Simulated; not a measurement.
# Ta2H: a listed cell, distorted in several ways

A set of self-consistent runs on Ta2H under further strains and shifts, swapped elements, other functionals, to map its energy surface near the listed cell.

Computed with an electronic-structure code (DFT PBE, scalar-relativistic, plane waves, PAW, unless a step's input says otherwise).

### 1 The structure to begin with

The structure is orthorhombic, space group C222 (No. 21). Conventional cell: a = 3.441 Å, b = 4.743 Å, c = 4.759 Å, α = 90.00°, β = 90.00°, γ = 90.00°. Around Ta (site symmetry 2) lie 2 H at 1.93 Å. H (site symmetry 222) is surrounded by 4 Ta at 1.93 Å.

Structure file:

```cif
data_structure
_symmetry_space_group_name_H-M 'C222'
_symmetry_Int_Tables_number 21
_cell_length_a 3.4410
_cell_length_b 4.7429
_cell_length_c 4.7586
_cell_angle_alpha 90.000
_cell_angle_beta 90.000
_cell_angle_gamma 90.000
_cell_volume 77.66
loop_
_atom_site_label
_atom_site_type_symbol
_atom_site_symmetry_multiplicity
_atom_site_Wyckoff_symbol
_atom_site_fract_x
_atom_site_fract_y
_atom_site_fract_z
_atom_site_occupancy
Ta1 Ta 4 k 0.25000 0.25000 0.26457 1
H1 H 2 a 0.00000 0.00000 0.00000 1
```

The structure comes from the Materials Project (structure only).

### 2 A change within the space group

Against the listed cell: strain xx, yy, zz, yz, xz, xy = -0.3, +4.2, -7.0, +0.0, +0.0, +0.0 %; atoms moved by 0.25 Å root mean square, at most 0.31 Å.

Input file input.yaml:

```yaml
crystal:
  lattice:
    - [1.7154884665, -2.4716635984, 0.0]
    - [1.7154884665, 2.4716635984, 0.0]
    - [0.0, 0.0, 4.4238992048]
  atoms:
    - { symbol: Ta, position: [0.0, 0.5, 0.2002255958] }
    - { symbol: Ta, position: [0.5, 0.0, 0.7997744042] }
    - { symbol: H, position: [0.0, 0.0, 0.0] }
basis:
  ecutwfc: 420
kpoints:
  mp_grid: { grid: [16, 16, 10] }
hamiltonian:
  xc: pbe
scf:
  occupations: { method: gaussian, width: 0.1 }
output:
  forces: true
  stress: true
  eigenvalues: true
```

### 3 A change within a subgroup

Input file input.yaml:

```yaml
crystal:
  lattice:
    - [1.7703550555, -2.4112859968, 0.007380924]
    - [1.7703550555, 2.4112859968, 0.007380924]
    - [0.0204142627, 0.0, 4.8117226101]
  atoms:
    - { symbol: Ta, position: [0.0230752622, 0.5172429885, 0.2637757596] }
    - { symbol: Ta, position: [0.4827570115, -0.0230752622, 0.7362242404] }
    - { symbol: H, position: [-0.0058322738, 0.0058322738, 0.0] }
basis:
  ecutwfc: 420
kpoints:
  mp_grid: { grid: [16, 16, 10] }
hamiltonian:
  xc: pbe
scf:
  occupations: { method: gaussian, width: 0.1 }
output:
  forces: true
  stress: true
  eigenvalues: true
```

### 4 Functional and cell changed: LDA

Input file input.yaml:

```yaml
crystal:
  lattice:
    - [1.8003260803, -2.4815051949, 0.0]
    - [1.8003260803, 2.4815051949, 0.0]
    - [0.0, 0.0, 4.9793670097]
  atoms:
    - { symbol: Ta, position: [0.0, 0.5, 0.26456977] }
    - { symbol: Ta, position: [0.5, 0.0, 0.73543023] }
    - { symbol: H, position: [0.0, 0.0, 0.0] }
basis:
  ecutwfc: 420
kpoints:
  mp_grid: { grid: [16, 16, 10] }
hamiltonian:
  xc: lda
scf:
  occupations: { method: gaussian, width: 0.1 }
output:
  forces: true
  stress: true
  eigenvalues: true
```

### 5 One element swapped, cell strained: Ta → Os, first probe

Input file input.yaml:

```yaml
crystal:
  lattice:
    - [1.6271778642, -2.2428438754, 0.0]
    - [1.6271778642, 2.2428438754, 0.0]
    - [0.0, 0.0, 4.500471256]
  atoms:
    - { symbol: Os, position: [0.0, 0.5, 0.26456977] }
    - { symbol: Os, position: [0.5, 0.0, 0.73543023] }
    - { symbol: H, position: [0.0, 0.0, 0.0] }
basis:
  ecutwfc: 420
kpoints:
  mp_grid: { grid: [6, 6, 4] }
hamiltonian:
  xc: pbe
scf:
  occupations: { method: gaussian, width: 0.1 }
output:
  forces: true
  stress: true
  eigenvalues: true
```

### 6 One element swapped, cell strained: Ta → Os

Edit input.yaml of step 5 so:

```diff
@@ -12,3 +12,3 @@
 kpoints:
-  mp_grid: { grid: [6, 6, 4] }
+  mp_grid: { grid: [16, 16, 10] }
 hamiltonian:
```

### 7 Substitution of an element, cell strained: Ta → Pt, first probe

Input file input.yaml:

```yaml
crystal:
  lattice:
    - [1.5743161853, -2.1721974294, 0.0]
    - [1.5743161853, 2.1721974294, 0.0]
    - [0.0, 0.0, 4.229452721]
  atoms:
    - { symbol: Pt, position: [0.0, 0.5, 0.2491271682] }
    - { symbol: Pt, position: [0.5, 0.0, 0.7508728318] }
    - { symbol: H, position: [0.0, 0.0, 0.0] }
basis:
  ecutwfc: 420
kpoints:
  mp_grid: { grid: [8, 8, 4] }
hamiltonian:
  xc: pbe
scf:
  occupations: { method: gaussian, width: 0.1 }
output:
  forces: true
  stress: true
  eigenvalues: true
```

### 8 Substitution of an element, cell strained: Ta → Pt

Edit input.yaml of step 7 so:

```diff
@@ -12,3 +12,3 @@
 kpoints:
-  mp_grid: { grid: [8, 8, 4] }
+  mp_grid: { grid: [16, 16, 10] }
 hamiltonian:
@@ -21 +21,2 @@
   eigenvalues: true
+  populations: true
```

### 9 A change within a subgroup

Input file input.yaml:

```yaml
crystal:
  lattice:
    - [1.7111364594, -2.3157442208, 0.0]
    - [1.6945836055, 2.303735165, 0.0]
    - [0.0, 0.0, 4.7023230998]
  atoms:
    - { symbol: Ta, position: [0.0, 0.5, 0.2841553472] }
    - { symbol: Ta, position: [0.5, 0.0, 0.7877057636] }
    - { symbol: H, position: [0.0, 0.0, -0.0718611109] }
basis:
  ecutwfc: 420
kpoints:
  mp_grid: { grid: [16, 16, 10] }
hamiltonian:
  xc: pbe
scf:
  occupations: { method: gaussian, width: 0.1 }
output:
  forces: true
  stress: true
  eigenvalues: true
  populations: true
```

Before running it: what results should come out? Wanted: for each run, case; energy; pressure; largest force.

The runs gave:

```
step                                                case  energy (meV/atom)  pressure (GPa)  largest force (eV/Å)  gap on the mesh (eV)
   2                     a change within the space group               +0.0            39.4                  8.83                  0.00
   3                          a change within a subgroup             -762.6            -7.8                  0.91                  0.00
   4                    functional and cell changed: LDA                n/a           -28.3                  0.22                  0.00
   6         one element swapped, cell strained: Ta → Os                n/a            -1.8                  1.62                  0.00
   8  substitution of an element, cell strained: Ta → Pt                n/a            70.2                  2.83                  0.00
   9                          a change within a subgroup             -358.1            23.5                  4.50                  0.00
```

Energies are counted from step 2, with the smearing taken to zero. Other atoms or functionals have another zero of energy (n/a). A gap of 0.00 means none on the mesh at this level.

**Reading.** Among the distorted cells of the listed formula and level the largest force, 8.83 eV/Å, comes in step 2, shared by 2 atoms. The distorted cells of the listed formula and level show no gap on the mesh. Spin-orbit coupling is left out for Os, Pt, Ta.

Wall-clock times with 3 atoms in the input: PBE single point (7 runs), 2.1 to 53 s each; LDA single point, 24 s. They ran on one thread (processor not recorded). Each time covers all that its run computed. The program was a development build.
